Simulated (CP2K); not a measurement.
**GFN1-xTB run of C2H5BBrN (SMILES CC#[N+][BH2-]Br)**

What is the vertical electron affinity of C2H5BBrN at GFN1-xTB? Input form: an ASE script.

The results are computed with CP2K 2026.2.

3 further runs of the same task are left out: 1 that didn't finish, 2 set aside as unsound or not needed.

**1. The system as given**

C2H5BBrN: 10 atoms, total charge 0, spin state singlet. As SMILES, `CC#[N+][BH2-]Br`. Geometry: relaxed at GFN2-xTB.

Bond lengths: C1–C2 1.423 Å, C2–N3 1.149 Å, N3–B4 1.482 Å, B4–Br5 2.005 Å, C1–H6 1.091 Å, C1–H7 1.091 Å, C1–H8 1.090 Å, B4–H9 1.187 Å, B4–H10 1.187 Å. Some angles: C1–C2–N3 179.6°, C2–N3–B4 171.5°, N3–B4–Br5 103.3°, C2–C1–H6 109.6°, C2–C1–H7 109.2°, C2–C1–H8 110.0°, N3–B4–H9 107.6°, N3–B4–H10 107.5°, Br5–B4–H9 111.1°, Br5–B4–H10 111.1°.

**2. Energy and gradient at GFN1-xTB**

molecule.xyz

```xyz
10

C     -1.114860    -1.680470     0.009630
C     -0.242590    -0.559820     0.099110
N      0.459050     0.347480     0.163340
B      1.228140     1.612880     0.102930
Br     0.170550     2.733520    -1.179600
H     -2.003400    -1.502070     0.616180
H     -1.412970    -1.821030    -1.030260
H     -0.607180    -2.577520     0.364840
H      1.222780     2.088520     1.190520
H      2.300500     1.358510    -0.336660
```

run.py

```python
import numpy as np
from ase.io import read
from ase.calculators.cp2k import CP2K

atoms = read("molecule.xyz")
atoms.set_cell([20.3, 21.3, 18.4])
atoms.center()
template = """
&FORCE_EVAL
  METHOD QUICKSTEP
  &DFT
    &QS
      METHOD XTB
      EPS_DEFAULT 1.0E-10
      &XTB
        GFN_TYPE TBLITE
        &TBLITE
          METHOD GFN1
        &END TBLITE
        CHECK_ATOMIC_CHARGES F
      &END XTB
    &END QS
    &POISSON
      PERIODIC NONE
      POISSON_SOLVER ANALYTIC
    &END POISSON
    &SCF
      SCF_GUESS ATOMIC
      EPS_SCF 1.0E-06
      MAX_SCF 150
      ADDED_MOS 4
      &DIAGONALIZATION
        ALGORITHM STANDARD
      &END DIAGONALIZATION
      &MIXING
        METHOD DIRECT_P_MIXING
        ALPHA 0.4
      &END MIXING
    &END SCF
    &PRINT
      &MOMENTS
        PERIODIC F
        REFERENCE COM
        MAX_MOMENT 1
      &END MOMENTS
      &MO ON
        ENERGIES T
        OCCUPATION_NUMBERS T
        NDIGITS 6
        &EACH
          QS_SCF 0
        &END EACH
        ADD_LAST NUMERIC
      &END MO
      &HIRSHFELD OFF
      &END HIRSHFELD
    &END PRINT
  &END DFT
  &SUBSYS
  &END SUBSYS
&END FORCE_EVAL
"""
calc = CP2K(command="cp2k.psmp -s", label="calc", inp=template, basis_set=None, basis_set_file=None, potential_file=None, pseudo_potential=None, xc=None, cutoff=None, max_scf=None, charge=None, uks=False,
            force_eval_method=None, print_level="LOW", poisson_solver=None, stress_tensor=False)
atoms.calc = calc
e = atoms.get_potential_energy()
f = atoms.get_forces()
print(f"energy = {e:.6f} eV")
print("forces (eV/angstrom):")
for s, v in zip(atoms.get_chemical_symbols(), f):
    print(f"{s:2s} {v[0]:10.5f} {v[1]:10.5f} {v[2]:10.5f}")
```

The run is started by

```bash
OMP_NUM_THREADS=1 python run.py
```

Output:

```text
energy = -417.995863 eV
forces (eV/angstrom):
C    -0.39124   -0.48287   -0.04950
C     0.14243    0.10004    0.05447
N    -0.15174   -0.26609    0.02416
B     0.58413    0.54173    0.16667
Br   -0.45597    0.44186   -0.53324
H    -0.05540   -0.07124    0.00823
H    -0.05265   -0.08189   -0.00978
H    -0.04555   -0.07440   -0.00025
H     0.13133   -0.00194    0.27882
H     0.29468   -0.10520    0.06040
```

calc.out, shortened:

```text
CP2K| version string:                                       CP2K version 2026.2
[...]
 GLOBAL| Method name                                                        CP2K
[...]
 GLOBAL| Run type                                                   ENERGY_FORCE
[...]
 *** WARNING in qs_kind_types.F:2330 :: Information provided in the input ***
 *** file regarding BASIS for KIND <C> will be ignored!                   ***
 *** WARNING in qs_kind_types.F:2330 :: Information provided in the input ***
 *** file regarding BASIS for KIND <N> will be ignored!                   ***
 *** WARNING in qs_kind_types.F:2330 :: Information provided in the input ***
 *** file regarding BASIS for KIND <B> will be ignored!                   ***
 *** WARNING in qs_kind_types.F:2330 :: Information provided in the input ***
 *** file regarding BASIS for KIND <Br> will be ignored!                  ***
 *** WARNING in qs_kind_types.F:2330 :: Information provided in the input ***
[... 81 lines left out ...]
  *** SCF run converged in    19 steps ***
[...]
 ENERGY| Total FORCE_EVAL ( QS ) energy [hartree]            -15.361065994679310
[...]
```

Wall time 1.2 s (1 thread of Arm Neoverse N1, shared host); peak memory 0.14 GiB.

**3. The doublet anion**

molecule.xyz is that of step 2.

job.py

```python
import numpy as np
from ase.io import read
from ase.calculators.cp2k import CP2K

atoms = read("molecule.xyz")
atoms.set_cell([20.3, 21.3, 18.4])
atoms.center()
inp = """
&FORCE_EVAL
   METHOD Quickstep
   &DFT
      CHARGE -1
      MULTIPLICITY 2
      UKS T
      # Quickstep
      &QS
         METHOD XTB
         EPS_DEFAULT 1.0E-10
         &XTB
            GFN_TYPE TBLITE
            &TBLITE
               METHOD GFN1
            &END TBLITE
            CHECK_ATOMIC_CHARGES F
         &END XTB
      &END QS
      # no periodic images
      &POISSON
         PERIODIC NONE
         POISSON_SOLVER ANALYTIC
      &END POISSON
      &SCF
         SCF_GUESS ATOMIC
         EPS_SCF 1.0E-06
         MAX_SCF 150
         ADDED_MOS 2
         &DIAGONALIZATION
            ALGORITHM STANDARD
         &END DIAGONALIZATION
         &MIXING
            METHOD DIRECT_P_MIXING
            ALPHA 0.4
         &END MIXING
      &END SCF
      &PRINT
         &MOMENTS
            PERIODIC F
            REFERENCE COM
            MAX_MOMENT 1
         &END MOMENTS
         &MO ON
            ENERGIES T
            OCCUPATION_NUMBERS T
            NDIGITS 6
            &EACH
               QS_SCF 0
            &END EACH
            ADD_LAST NUMERIC
         &END MO
         &HIRSHFELD OFF
         &END HIRSHFELD
      &END PRINT
   &END DFT
   # atoms, cell and kinds
   &SUBSYS
   &END SUBSYS
&END FORCE_EVAL
"""
calc = CP2K(command="cp2k.psmp -s", label="qs", inp=inp, basis_set=None, basis_set_file=None, potential_file=None, pseudo_potential=None, xc=None, cutoff=None, max_scf=None, charge=None, uks=False,
            force_eval_method=None, print_level="LOW", poisson_solver=None, stress_tensor=False)
atoms.calc = calc
print("E / eV:", round(atoms.get_potential_energy(), 6))
forces = atoms.get_forces()
print(np.array2string(forces, precision=5, suppress_small=True))
print("largest force / (eV/A): %.4f" % np.linalg.norm(forces, axis=1).max())
```

The run is started by

```bash
OMP_NUM_THREADS=1 python job.py
```

Output:

```text
E / eV: -421.839659
[[-0.36118 -0.19777 -0.12943]
 [-4.73297 -5.83232 -0.28531]
 [ 5.73497  6.16496  1.12379]
 [-0.03658 -0.70049  0.32182]
 [-0.85139  1.52196 -1.32702]
 [-0.1874  -0.13519  0.07805]
 [-0.34078 -0.4454  -0.34071]
 [-0.17834 -0.74224  0.07235]
 [ 0.23762  0.33845  0.57663]
 [ 0.71606  0.02804 -0.09016]]
largest force / (eV/A): 8.4947
```

qs.out, shortened:

```text
CP2K| version string:                                       CP2K version 2026.2
[...]
 GLOBAL| Method name                                                        CP2K
[...]
 GLOBAL| Run type                                                   ENERGY_FORCE
[...]
 *** WARNING in qs_kind_types.F:2330 :: Information provided in the input ***
 *** file regarding BASIS for KIND <C> will be ignored!                   ***
 *** WARNING in qs_kind_types.F:2330 :: Information provided in the input ***
 *** file regarding BASIS for KIND <N> will be ignored!                   ***
 *** WARNING in qs_kind_types.F:2330 :: Information provided in the input ***
 *** file regarding BASIS for KIND <B> will be ignored!                   ***
 *** WARNING in qs_kind_types.F:2330 :: Information provided in the input ***
 *** file regarding BASIS for KIND <Br> will be ignored!                  ***
 *** WARNING in qs_kind_types.F:2330 :: Information provided in the input ***
[... 90 lines left out ...]
  *** SCF run converged in    20 steps ***
[...]
 ENERGY| Total FORCE_EVAL ( QS ) energy [hartree]            -15.502322888736458
[...]
```

It took 1.3 s on 1 thread of Arm Neoverse N1, shared host; peak memory 0.14 GiB.

**4. Outcome**

Level: GFN1-xTB.

```
                                                   quantity         value
                             singlet C2H5BBrN: total energy  -15.36107 Eh
singlet C2H5BBrN: dipole moment (from atomic charges alone)        5.87 D
                              singlet C2H5BBrN: HOMO energy      -9.76 eV
                              singlet C2H5BBrN: LUMO energy      -7.38 eV
                            singlet C2H5BBrN: HOMO–LUMO gap       2.38 eV
                                doublet anion: total energy  -15.50232 Eh
          doublet anion: HOMO energy (highest over α and β)      -0.31 eV
           doublet anion: LUMO energy (lowest over α and β)      -0.09 eV
          vertical electron affinity (to the doublet anion)      3.844 eV
```

In words: At fixed nuclei the extra electron is bound by 3.84 eV (371 kJ/mol). A minimal valence basis can't be trusted even for the sign of an electron affinity. No empirical shift is applied, and without it xTB methods put this difference several eV too high. The dipole (singlet C2H5BBrN) comes from point charges on the atoms alone, without atomic dipoles, so it is partial.
